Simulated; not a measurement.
# C: what a guessed cell relaxes into, part 2 of 3

The task: take a trial cell of C to zero force and stress.

DFT PBE, scalar-relativistic, plane waves, PAW. The steps go on from the part before.

### Step 4. A loose first relaxation

input.yaml

```yaml
crystal:
  lattice:
    - [-2.18166441, 2.18166441, 1.96928767]
    - [2.18166441, -2.18166441, 1.96928767]
    - [2.18166441, 2.18166441, -1.96928767]
  atoms:
    - { symbol: C, position: [0.75826085, 0.25826085, 0.0165217] }
    - { symbol: C, position: [0.24173915, 0.74173915, 0.9834783] }
    - { symbol: C, position: [0.25826085, 0.24173915, 0.5] }
    - { symbol: C, position: [0.74173915, 0.75826085, 0.5] }
    - { symbol: C, position: [0.0, 0.0, 0.0] }
    - { symbol: C, position: [0.5, 0.5, 0.0] }
basis:
  ecutwfc: 420
kpoints:
  mp_grid: { grid: [6, 6, 6] }
hamiltonian:
  xc: pbe
scf:
  occupations: { method: gaussian, width: 0.1 }
  lower_state_search: "off"
output:
  forces: true
  stress: true
  eigenvalues: true
relax:
  adjacent_minimum: "off"
  f_tol: 0.04
  max_steps: 70
  cell: { stress_tol: 0.4 }
```

On the command line:

```
> dft run input.yaml --threads 1 --pin off --max-ram 2560MiB --backend cpu --events-out ev --progress --plain --runs-dir out
```

Output:

```text
Warning: RAYON_NUM_THREADS=1 ignored (pool sized by the plan → 1); use --threads N
Engine: dft, aarch64-unknown-linux-gnu
Pseudopotentials: kind: paw
Pseudopotential: C, paw, valence charge 4, recommended cutoff 420 eV (normal), C.paw
Functional definition: PBE
  parameter kappa = 0.804
  parameter beta = 0.06672455060314922
  exchange = pbe_x(kappa = kappa, mu = beta*pi^2/3)
  correlation = pbe_c(beta = beta)
Crystal: 6 atoms, lattice volume = 37.493 Å³
Basis set: ecut = 420 eV, 711 PW (Γ), exchange–correlation on 50×50×50 points (8 copies of the dense FFT grid, shifted against one another)
Bands: 18, of which v1, the nominal top of the filled ones, is band 12 counted from 1 (11 counted from 0)
Symmetry: 16 space group operations
Space group: I4/mcm (ITA 140), of the structure as read, at distance tolerance 3.3e-5 Å
k-points: 30 of 216
Non-local potential: C, projectors of the file, l = 0: 2, l = 1: 2, l = 2: 1
PAW form: soft (Blöchl's): semilocal exchange-correlation on the pseudo side does not see the compensation charge
PAW one-centre angular grid: C, 110 points (default); XC on 64 Gauss nodes
Initial density: superposition of atomic densities (neutral atoms: chi_scale 0, normalization atom), corrected by the library's trained network
Initial wavefunctions: pseudopotential atomic-orbital guess
Functional: x = pbe(κ = 0.804, μ = 0.2195149727645171), c = pbe(β = 0.06672455060314922)
SCF iter   1: F=—  HF=-1485.653496 eV  |F-HF|=—  |Δ(HF+E_count)|=         —  Δρ=1.41e-2  dr2=9.24e-2  ethr=1.77e-3  ⟨swp⟩=5.3  Hψ=2749  notcnv=0
preconditioner: auto → Kerker (q_TF=auto, 2.533 Å⁻¹)  [metal: Δε(μ)=0.011 eV  Ē_g=12.037 eV  σ=0.100 eV  W_gap=0.06  n_scr=12 (ndim 8)  ℏωp=29.7 eV  f_vac=0.000  D(μ)=4.03/eV (n_scr^D=54)]
SCF iter   2: F=—  HF=-1485.641874 eV  |F-HF|=—  |Δ(HF+E_count)|=   1.16e-2  Δρ=7.21e-3  dr2=2.52e-2  ethr=3.85e-4  ⟨swp⟩=1.0  Hψ=780  notcnv=0
SCF iter   3: F=—  HF=-1485.637974 eV  |F-HF|=—  |Δ(HF+E_count)|=   3.90e-3  Δρ=1.74e-3  dr2=1.45e-3  ethr=1.05e-4  ⟨swp⟩=2.5  Hψ=841  notcnv=0
SCF iter   4: F=—  HF=-1485.638045 eV  |F-HF|=—  |Δ(HF+E_count)|=   7.12e-5  Δρ=4.81e-4  dr2=5.33e-5  ethr=6.05e-6  ⟨swp⟩=2.7  Hψ=888  notcnv=0
SCF iter   5: F=—  HF=-1485.638066 eV  |F-HF|=—  |Δ(HF+E_count)|=   2.04e-5  Δρ=4.56e-5  dr2=4.12e-7  ethr=2.22e-7  ⟨swp⟩=2.8  Hψ=830  notcnv=0
SCF iter   6: F=-1485.638066 eV  HF=-1485.638066 eV  |F-HF|=4.44e-10  |Δ(HF+E_count)|=   5.41e-7  Δρ=6.09e-6  dr2=1.11e-8  ethr=4.17e-10  ⟨swp⟩=8.0  Hψ=2560  notcnv=0
SCF 1 converged in 6 iterations: F = -1485.638066 eV  dr2 = 1.11e-8
relax step   1: F+E_penalty+E_count = -1485.63806609 eV  Δ(F+E_penalty+E_count) = +0.000e0 eV  max|allowed force component| = 2.062e-1 eV/Å  Δτ_max = 0.0000 Å  P = +23.565 GPa  Ω = 37.493 Å³  (6 SCF iters, dr2 threshold 1.00e-7 eV, accepted)
Crystal: 6 atoms, lattice volume = 38.371 Å³
Basis set: ecut = 420 eV, 759 PW (Γ), exchange–correlation on 50×50×50 points (8 copies of the dense FFT grid, shifted against one another)
Initial density: handed on by an earlier stage of this run
Initial wavefunctions: those handed on with the density
iter 1 solved again at ethr=2.14e-4 eV; its pass at ethr=3.10e-3 eV (dr2=5.14e-2 eV) is discarded
SCF iter   1: F=—  HF=-1486.469559 eV  |F-HF|=—  |Δ(HF+E_count)|=         —  Δρ=1.48e-2  dr2=5.13e-2  ethr=2.14e-4  ⟨swp⟩=1.0  Hψ=3926  notcnv=0
preconditioner: auto → none  [insulator: Δε(μ)=0.173 eV  Ē_g=11.938 eV  σ=0.100 eV  W_gap=0.60  n_scr=12 (ndim 8)  ℏωp=29.4 eV  f_vac=0.000  D(μ)=0.43/eV (n_scr^D=0)  ε∞_Penn≈7.1]
SCF iter   2: F=—  HF=-1486.452110 eV  |F-HF|=—  |Δ(HF+E_count)|=   1.74e-2  Δρ=5.73e-3  dr2=7.01e-3  ethr=2.14e-4  ⟨swp⟩=1.8  Hψ=813  notcnv=0
SCF iter   3: F=—  HF=-1486.449677 eV  |F-HF|=—  |Δ(HF+E_count)|=   2.43e-3  Δρ=3.55e-4  dr2=1.51e-5  ethr=2.92e-5  ⟨swp⟩=2.7  Hψ=912  notcnv=0
SCF iter   4: F=—  HF=-1486.449681 eV  |F-HF|=—  |Δ(HF+E_count)|=   3.93e-6  Δρ=6.94e-5  dr2=1.12e-6  ethr=6.29e-8  ⟨swp⟩=2.2  Hψ=817  notcnv=0
iter 5 did not close the SCF: its close was put off for the readings that it lacked (scf_convergence_deferred on its scf_iter line)
SCF iter   5: F=-1486.449681 eV  HF=-1486.449681 eV  |F-HF|=2.10e-8  |Δ(HF+E_count)|=   1.67e-7  Δρ=1.57e-5  dr2=3.19e-8  ethr=4.65e-9  ⟨swp⟩=2.1  Hψ=841  notcnv=0
SCF iter   6: F=-1486.449681 eV  HF=-1486.449681 eV  |F-HF|=2.78e-10  |Δ(HF+E_count)|=   2.89e-8  Δρ=1.89e-6  dr2=4.68e-10  ethr=1.33e-10  ⟨swp⟩=1.6  Hψ=1623  notcnv=0
SCF 2 converged in 6 iterations: F = -1486.449681 eV  dr2 = 4.68e-10
relax step   2: F+E_penalty+E_count = -1486.44968117 eV  Δ(F+E_penalty+E_count) = -8.116e-1 eV  max|allowed force component| = 1.439e-1 eV/Å  Δτ_max = 0.0228 Å  P = +8.304 GPa  Ω = 38.371 Å³  energy of the carried Pulay correction = -4.050e-3 eV  (6 SCF iters, dr2 threshold 6.00e-7 eV, accepted)
Crystal: 6 atoms, lattice volume = 38.310 Å³
iter 1 solved again at ethr=2.16e-4 eV; its pass at ethr=3.10e-3 eV (dr2=5.18e-2 eV) is discarded
SCF iter   1: F=—  HF=-1487.191568 eV  |F-HF|=—  |Δ(HF+E_count)|=         —  Δρ=1.50e-2  dr2=5.22e-2  ethr=2.16e-4  ⟨swp⟩=1.0  Hψ=4030  notcnv=0
preconditioner: auto → Kerker (q_TF=auto, 2.524 Å⁻¹)  [metal: Δε(μ)=0.079 eV  Ē_g=12.096 eV  σ=0.100 eV  W_gap=0.37  n_scr=12 (ndim 8)  ℏωp=29.4 eV  f_vac=0.000  D(μ)=1.71/eV (n_scr^D=16)]
SCF iter   2: F=—  HF=-1487.179993 eV  |F-HF|=—  |Δ(HF+E_count)|=   1.16e-2  Δρ=7.99e-3  dr2=1.44e-2  ethr=2.16e-4  ⟨swp⟩=1.0  Hψ=540  notcnv=0
SCF iter   3: F=—  HF=-1487.174828 eV  |F-HF|=—  |Δ(HF+E_count)|=   5.17e-3  Δρ=7.07e-4  dr2=2.49e-4  ethr=5.98e-5  ⟨swp⟩=2.2  Hψ=874  notcnv=0
SCF iter   4: F=—  HF=-1487.174753 eV  |F-HF|=—  |Δ(HF+E_count)|=   7.51e-5  Δρ=2.69e-4  dr2=2.79e-5  ethr=1.04e-6  ⟨swp⟩=2.6  Hψ=867  notcnv=0
SCF iter   5: F=—  HF=-1487.174752 eV  |F-HF|=—  |Δ(HF+E_count)|=   9.67e-7  Δρ=4.69e-5  dr2=7.77e-7  ethr=1.16e-7  ⟨swp⟩=2.5  Hψ=913  notcnv=0
SCF iter   6: F=-1487.174752 eV  HF=-1487.174752 eV  |F-HF|=1.16e-8  |Δ(HF+E_count)|=   3.32e-7  Δρ=7.53e-6  dr2=1.28e-8  ethr=2.50e-9  ⟨swp⟩=5.3  Hψ=2302  notcnv=0
SCF 3 converged in 6 iterations: F = -1487.174752 eV  dr2 = 1.28e-8
relax step   3: F+E_penalty+E_count = -1487.17475194 eV  Δ(F+E_penalty+E_count) = -7.251e-1 eV  max|allowed force component| = 1.018e-1 eV/Å  Δτ_max = 0.0135 Å  P = +1.389 GPa  Ω = 38.310 Å³  energy of the carried Pulay correction = -3.772e-3 eV  (6 SCF iters, dr2 threshold 6.00e-7 eV, accepted)
[... from here on, the SCF cycles and remarks between the steps are left out ...]
relax step   4: F+E_penalty+E_count = -1487.93271038 eV  Δ(F+E_penalty+E_count) = -7.580e-1 eV  max|allowed force component| = 1.703e-2 eV/Å  Δτ_max = 0.0127 Å  P = +2.505 GPa  Ω = 37.384 Å³  energy of the carried Pulay correction = +5.078e-4 eV  (6 SCF iters, dr2 threshold 6.00e-7 eV, accepted)
relax step   5: F+E_penalty+E_count = -1488.70479785 eV  Δ(F+E_penalty+E_count) = -7.721e-1 eV  max|allowed force component| = 5.497e-2 eV/Å  Δτ_max = 0.0073 Å  P = +12.991 GPa  Ω = 36.477 Å³  energy of the carried Pulay correction = +4.805e-3 eV  (6 SCF iters, dr2 threshold 6.00e-7 eV, accepted)
relax step   6: F+E_penalty+E_count = -1489.02051090 eV  Δ(F+E_penalty+E_count) = -3.157e-1 eV  max|allowed force component| = 8.356e-3 eV/Å  Δτ_max = 0.0045 Å  P = -6.193 GPa  Ω = 39.317 Å³  energy of the carried Pulay correction = -8.312e-3 eV  (6 SCF iters, dr2 threshold 6.00e-7 eV, accepted)
relax step   7: F+E_penalty+E_count = -1489.03679011 eV  Δ(F+E_penalty+E_count) = -1.628e-2 eV  max|allowed force component| = 5.855e-3 eV/Å  Δτ_max = 0.0002 Å  P = +1.274 GPa  Ω = 38.560 Å³  energy of the carried Pulay correction = -4.913e-3 eV  (6 SCF iters, dr2 threshold 6.00e-7 eV, accepted)
relax step   8: F+E_penalty+E_count = -1489.03917487 eV  Δ(F+E_penalty+E_count) = -2.385e-3 eV  max|allowed force component| = 1.588e-3 eV/Å  Δτ_max = 0.0004 Å  P = +0.566 GPa  Ω = 38.509 Å³  energy of the carried Pulay correction = -4.678e-3 eV  (4 SCF iters, dr2 threshold 6.00e-7 eV, accepted)
relax step   9: F+E_penalty+E_count = -1489.03975997 eV  Δ(F+E_penalty+E_count) = -5.851e-4 eV  max|allowed force component| = 1.403e-3 eV/Å  Δτ_max = 0.0000 Å  P = -0.215 GPa  Ω = 38.652 Å³  energy of the carried Pulay correction = -5.327e-3 eV  (6 SCF iters, dr2 threshold 6.00e-7 eV, accepted)
relax step  10: F+E_penalty+E_count = -1489.16749420 eV  Δ(F+E_penalty+E_count) = -1.277e-1 eV  max|allowed force component| = 1.412e-3 eV/Å  Δτ_max = 0.0000 Å  P = +3.087 GPa  Ω = 38.652 Å³  stress off target by 4.87e0 GPa  SCF on the basis re-selected at this cell (its energy is not comparable with the rows above)  (6 SCF iters)
relax step  11: F+E_penalty+E_count = -1489.17225165 eV  Δ(F+E_penalty+E_count) = -4.757e-3 eV  max|allowed force component| = 5.193e-5 eV/Å  Δτ_max = 0.0001 Å  P = +1.159 GPa  Ω = 38.964 Å³  energy of the carried Pulay correction = -1.710e-3 eV  (6 SCF iters, dr2 threshold 6.00e-7 eV, accepted)
relax step  12: F+E_penalty+E_count = -1489.17230677 eV  Δ(F+E_penalty+E_count) = -5.513e-5 eV  max|allowed force component| = 2.600e-5 eV/Å  Δτ_max = 0.0000 Å  P = -0.212 GPa  Ω = 39.210 Å³  energy of the carried Pulay correction = -3.116e-3 eV  (6 SCF iters, dr2 threshold 6.00e-7 eV, accepted)
relax step  13: F+E_penalty+E_count = -1489.17245789 eV  Δ(F+E_penalty+E_count) = -1.511e-4 eV  max|allowed force component| = 1.882e-5 eV/Å  Δτ_max = 0.0000 Å  P = -0.021 GPa  Ω = 39.190 Å³  energy of the carried Pulay correction = -2.990e-3 eV  (6 SCF iters, dr2 threshold 5.75e-7 eV, accepted)
iter 1 solved again at ethr=1.04e-7 eV; its pass at ethr=3.10e-3 eV (dr2=2.49e-5 eV) is discarded
SCF iter   1: F=—  HF=-1489.175139 eV  |F-HF|=—  |Δ(HF+E_count)|=         —  Δρ=9.23e-5  dr2=4.89e-7  ethr=1.04e-7  ⟨swp⟩=2.9  Hψ=4191  notcnv=0
preconditioner: auto → Kerker (q_TF=auto, 2.514 Å⁻¹)  [metal: Δε(μ)=0.057 eV  Ē_g=12.495 eV  σ=0.100 eV  W_gap=0.30  n_scr=12 (ndim 8)  ℏωp=29.1 eV  f_vac=0.000  D(μ)=2.13/eV (n_scr^D=16)]
SCF iter   2: F=—  HF=-1489.175127 eV  |F-HF|=—  |Δ(HF+E_count)|=   1.20e-5  Δρ=5.02e-5  dr2=1.40e-7  ethr=2.04e-9  ⟨swp⟩=2.3  Hψ=881  notcnv=0
iter 3 did not close the SCF: its close was put off for the readings that it lacked (scf_convergence_deferred on its scf_iter line)
SCF iter   3: F=-1489.175127 eV  HF=-1489.175127 eV  |F-HF|=4.86e-10  |Δ(HF+E_count)|=   3.60e-7  Δρ=1.69e-6  dr2=2.69e-10  ethr=5.83e-10  ⟨swp⟩=2.0  Hψ=901  notcnv=0
iter 4 did not close the SCF: its close was put off for the readings that it lacked (scf_convergence_deferred on its scf_iter line)
SCF iter   4: F=-1489.175127 eV  HF=-1489.175127 eV  |F-HF|=1.59e-12  |Δ(HF+E_count)|=  3.61e-10  Δρ=2.28e-7  dr2=9.94e-12  ethr=1.12e-12  ⟨swp⟩=2.0  Hψ=890  notcnv=0
iter 5 did not close the SCF: its close was put off for the readings that it lacked (scf_convergence_deferred on its scf_iter line)
SCF iter   5: F=-1489.175127 eV  HF=-1489.175127 eV  |F-HF|=4.55e-13  |Δ(HF+E_count)|=  2.27e-13  Δρ=3.25e-8  dr2=4.69e-13  ethr=1.00e-12  ⟨swp⟩=1.0  Hψ=540  notcnv=0
iter 6 did not close the SCF: its close was put off for the readings that it lacked (scf_convergence_deferred on its scf_iter line)
SCF iter   6: F=-1489.175127 eV  HF=-1489.175127 eV  |F-HF|=2.27e-13  |Δ(HF+E_count)|=    0.00e0  Δρ=9.95e-9  dr2=4.26e-14  ethr=1.00e-12  ⟨swp⟩=1.0  Hψ=540  notcnv=0
SCF iter   7: F=-1489.175127 eV  HF=-1489.175127 eV  |F-HF|=4.55e-13  |Δ(HF+E_count)|=  9.09e-13  Δρ=5.36e-9  dr2=1.31e-14  ethr=1.00e-12  ⟨swp⟩=1.2  Hψ=1230  notcnv=0
SCF 14 converged in 7 iterations: F = -1489.175127 eV  dr2 = 1.31e-14
relax step  14: F+E_penalty+E_count = -1489.17512747 eV  Δ(F+E_penalty+E_count) = -2.670e-3 eV  max|allowed force component| = 1.881e-5 eV/Å  Δτ_max = 0.0000 Å  P = -0.029 GPa  Ω = 39.190 Å³  stress off target by 1.65e-1 GPa  SCF on the basis re-selected at this cell (its energy is not comparable with the rows above)  (7 SCF iters)
basis re-selected at this cell: Δ(F+E_penalty+E_count) = -2.670e-3 eV, ΔP = -0.008 GPa vs the last step (what re-selecting the basis moved, of the pressure what is left beyond the Pulay correction that the steps carried, after the strain that the cell walked since its last selection, with what the two solves' SCF thresholds leave and, on support functions, any second-order correction that the steps lacked; it is no measure of the basis error at this ecutwfc). This SCF's stress stands 1.65e-1 GPa from its target on what of the cell is left free (relax.cell.stress_tol is 4.00e-1 GPa) and its largest allowed force component is 1.88e-5 eV/Å (relax.f_tol is 4.00e-2 eV/Å): within both
SCF converged after 7 iterations
Free energy (F): -1489.175127 eV
Harris-Foulkes:  -1489.175127 eV  (|F-HF|=4.55e-13)
Internal energy: -1489.164484 eV  (E = F + TS)
E sigma→0 (E₀):  -1489.169806 eV
Entropy (-TS):   -0.010644 eV (-1.774 meV/atom)
Fermi energy:    11.026361 eV
--- Per-component energies (eV) ---
  E_band       = 70.759901
  E_kinetic    = 522.592495
  E_local      = -461.587598  (includes V_loc(G=0)·N_el)
  E_nonlocal   = 161.917387
  E_hartree    = 117.758309
  E_xc         = -285.174970
  E_vxc        = -353.620181  (∫ρ·V_xc dr)
  E_paw        = -590.675454  (= ΣΔE_a)
  E_vpaw       = -34.058857  (= ΣTr[D̂ρ^β])
  E_aug_tail   = 0.000036  (compensation charges beyond the density's cutoff)
  E_ewald      = -953.994688
  E_smearing   = -0.010644  (= −TS)
  E_closure    = -0.000000  (closes the sum)
  Σ components = -1489.175127   (vs F -1489.175127, Δ=0.00e0)
--- Forces (eV/Å), atoms counted from 1 ---
  atom   1  C      0.00001881     0.00001881     0.00000000
  atom   2  C     -0.00001881    -0.00001881     0.00000000
  atom   3  C     -0.00001881     0.00001881     0.00000000
  atom   4  C      0.00001881    -0.00001881     0.00000000
  atom   5  C      0.00000000    -0.00000000     0.00000000
  atom   6  C      0.00000000     0.00000000    -0.00000000
  max |Σ_I F_I| component: 1.02e-20 eV/Å
--- Stress (GPa, compression-positive) ---
        0.039741      -0.000000      -0.000000
       -0.000000       0.039741      -0.000000
        0.000000      -0.000000      -0.165435
  P = ⅓ Tr σ = -0.0287 GPa (-0.287 kbar)
--- Band table (eV; the first three rows and the last of 30) ---
  k-point 0: bands = ["-9.8548", "-1.5365", "0.2767", "0.2767", "3.0005", "3.4518", "3.5283", "3.5283", "4.8964", "6.9123", "6.9123", "9.4945", "9.4945", "12.7573", "17.0053", "18.8238", "20.0160", "21.8335"]
  k-point 1: bands = ["-9.6320", "-2.9490", "0.4212", "0.6858", "2.0513", "3.5030", "4.5997", "4.7261", "5.0133", "6.7584", "7.4694", "8.8880", "9.1090", "13.2678", "16.1728", "18.5189", "20.4629", "21.1580"]
  k-point 2: bands = ["-9.0394", "-4.8346", "0.7473", "0.9985", "1.3014", "3.4537", "4.2035", "6.0241", "6.4891", "7.5249", "7.7874", "8.5195", "9.1816", "14.5283", "14.6669", "16.8648", "17.6266", "21.6371"]
  k-point 29: bands = ["-6.8625", "-5.3012", "-5.3012", "-0.0630", "3.0584", "3.1980", "4.6380", "7.5409", "8.6810", "8.6810", "10.0712", "12.1066", "12.2854", "12.7408", "12.7408", "15.1092", "17.0319", "17.0319"]
--- Relaxed structure (12 steps of the walk, 12 accepted, 2 SCFs on fresh bases) ---
  F+E_penalty+E_count = -1489.17512747 eV   max|allowed force component| = 1.881e-5 eV/Å   (the final SCF, on the basis selected at the relaxed cell)
  cell:  # Å, volume = 39.1904 Å³
    - [-2.4711835351104274, 2.4711835351104274, 1.6043878007852233]
    - [2.4711835351104274, -2.4711835351104274, 1.6043878007852233]
    - [2.4711835351104274, 2.4711835351104274, -1.6043878007852233]
  atoms:
    - { symbol: C, position: [0.7499997064454873, 0.24999970644548714, -5.871090256182043e-7] }
    - { symbol: C, position: [0.25000029355451286, 0.750000293554513, 1.0000005871090258] }
    - { symbol: C, position: [0.2499997064454872, 0.2500002935545128, 0.5] }
    - { symbol: C, position: [0.7500002935545127, 0.7499997064454873, 0.5] }
    - { symbol: C, position: [-2.3120334996432167e-19, 3.403665325531341e-20, -1.9716669670900826e-19] }
    - { symbol: C, position: [0.5, 0.5, -1.9716669670900848e-19] }
```

Run time: 35 s. Hardware: 1 thread of Arm Neoverse N1, shared host; peak memory 0.3 GiB.

Relaxation path:

```csv
step,energy from step 1 (eV/cell),largest force component (eV/Å),pressure (GPa),volume (Å³)
1,0.0000,0.2062,23.57,37.49
2,-0.8116,0.1439,8.30,38.37
3,-1.5367,0.1018,1.39,38.31
4,-2.2946,0.0170,2.51,37.38
5,-3.0667,0.0550,12.99,36.48
6,-3.3824,0.0084,-6.19,39.32
7,-3.3987,0.0059,1.27,38.56
8,-3.4011,0.0016,0.57,38.51
9,-3.4017,0.0014,-0.22,38.65
10,-3.5294,0.0014,3.09,38.65
11,-3.5342,0.0001,1.16,38.96
12,-3.5342,0.0000,-0.21,39.21
13,-3.5344,0.0000,-0.02,39.19
14,-3.5371,0.0000,-0.03,39.19
```

Step 1 is the start. Steps 10, 14 each repeat the geometry before them on a plane-wave basis chosen anew, so the energy can jump there without any move.

Lengths and angles in the start's conventional setting:

|  | before | after | change |
| --- | --- | --- | --- |
| a (Å) | 4.363 | 4.942 | +13.3 % |
| b (Å) | 4.363 | 4.942 | +13.3 % |
| c (Å) | 3.939 | 3.209 | -18.5 % |
| volume (Å³/atom) | 6.25 | 6.53 | +4.5 % |
| shortest distance (Å) | 1.544 | 1.604 | +3.9 % |
| space group (0.01 Å) | I4/mcm | P4/mmm | changed |

### Step 5. Spin check on a coarse mesh

input.yaml

```yaml
crystal:
  lattice:
    - [3.4947812705, 0.0, 0.0]
    - [0.0, 3.4947812705, 0.0]
    - [0.0, 0.0, 1.6043878008]
  atoms:
    - { symbol: C, position: [0.5, 0.0, 0.0], spin: 1.0 }
    - { symbol: C, position: [0.0, 0.5, 0.0], spin: 1.0 }
    - { symbol: C, position: [0.0, 0.0, 0.0], spin: 1.0 }
basis:
  ecutwfc: 420
kpoints:
  mp_grid: { grid: [6, 6, 10] }
hamiltonian:
  xc: pbe
scf:
  occupations: { method: gaussian, width: 0.1 }
  lower_state_search: "off"
output:
  forces: true
  stress: true
  eigenvalues: true
  populations: true
magnetization:
  spin_polarized: true
```

On the command line:

```
> dft run input.yaml --threads 1 --pin off --max-ram 2560MiB --backend cpu --events-out ev --progress --plain --runs-dir out
```

Output, shortened:

```text
[...]
SCF converged after 16 iterations
Magnetization: -0.0000 μB (6.0000 up, 6.0000 down)
Absolute magnetization: 0.0000 μB (∫|ρ↑−ρ↓|, with the PAW one-centre terms)
Spin contamination: 0.0000 ħ² per cell (⟨S²⟩ above its minimum at these occupations)
Per-site moments (μB) at R_I (Å): [(-4.206667421447951e-8, 0.66180996783), (-4.20666742608558e-8, 0.66180996783), (-2.862257622219976e-8, 0.66180996783)]
[...]
       -0.000000      -0.000000     -37.117359
  P = ⅓ Tr σ = -1.9840 GPa (-19.840 kbar)
--- Band table (eV; the first three rows and the last of 120) ---
  k-point 0 ↑: bands = ["-9.8960", "-1.5245", "0.2398", "0.2398", "3.3900", "9.5157", "9.5157", "20.0568", "21.9084", "22.2777", "22.2777", "27.1771"]
[...]
--- Löwdin populations: 3 sites ---
  site symbol       q [e]    m [muB]
     0      C      3.9878    -0.0000
     1      C      3.9878    -0.0000
     2      C      3.9577    -0.0000
  spilling = 0.005560 (of n_electrons = 12.000000)
```

Wall time 6.5 s (1 thread of Arm Neoverse N1, shared host); peak memory 0.25 GiB.

By site:

```
atom  Löwdin electrons
  C1              3.99
  C2              3.99
  C3              3.96
```

The same cell is solved with trial moments on C. The largest site moment that stays is 0.00 μB and the cell's total 0.00 μB. The workflow keeps spin only above 0.25 μB on a site, so the next run goes without spin.

[end of part 2 of 3]
